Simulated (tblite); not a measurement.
# CH12O2Si5: the cost of one run

The runs use tblite 0.8.0 and PySCF 2.14.0, with density-fitted response routines of our own; the level of theory stands in each step. All values are computed, except where a source is named. Atoms count from 0, in the outputs and in this text.

### Step 1. The starting structure

20 atoms, charge 0, multiplicity 1; geometry from: force field or distance geometry start.

Bonds of the start (Å): Si0–O1 1.73, O1–Si2 1.70, Si2–Si3 2.25, Si3–C4 1.85, C4–Si5 1.86, Si5–Si6 2.21, Si5–O7 1.71, O7–Si3 1.72, Si0–H8 1.46, Si0–H9 1.47, Si0–H10 1.47, Si2–H11 1.47, Si2–H12 1.50, Si3–H13 1.49, C4–H14 1.11, C4–H15 1.11, Si5–H16 1.46, Si6–H17 1.47, Si6–H18 1.48, Si6–H19 1.48.

### Step 2. Geometry optimisation with GFN2-xTB

What the job is given:

```
{"job": {"kind": "relax", "xc": "GFN2-xTB", "basis": "xTB"}, "charge": 0, "multiplicity": 1}
Si     3.918900    -0.262600     1.058500
O      2.535200     0.645000     0.556700
Si     1.122600    -0.148500     1.069800
Si     0.165700    -1.088800    -0.731900
C     -0.797500     0.059700    -1.809600
Si    -2.278300    -0.736100    -1.023800
Si    -3.406000     0.692100     0.236400
O     -1.282600    -1.857200    -0.203000
H      3.470800    -1.623200     1.357900
H      4.869700    -0.216100    -0.056600
H      4.518800     0.332900     2.259000
H      1.400800    -1.202900     2.060200
H      0.114900     0.803100     1.631000
H      1.085900    -1.992900    -1.470200
H     -0.588300     1.112400    -1.528500
H     -0.698100    -0.152000    -2.897100
H     -3.131500    -1.434500    -1.978400
H     -4.578200     1.123700    -0.529100
H     -3.864900     0.119400     1.516600
H     -2.583000     1.895200     0.479200
```

On the command line:

```console
$ OMP_NUM_THREADS=1 python probes_run.py task.json out
```

The driver reads the jobs from task.json and runs them one after another.

Q: Estimate the wall time of this first job on 1 thread of Intel Xeon at 2.70GHz, shared host.

About 4.3 s.
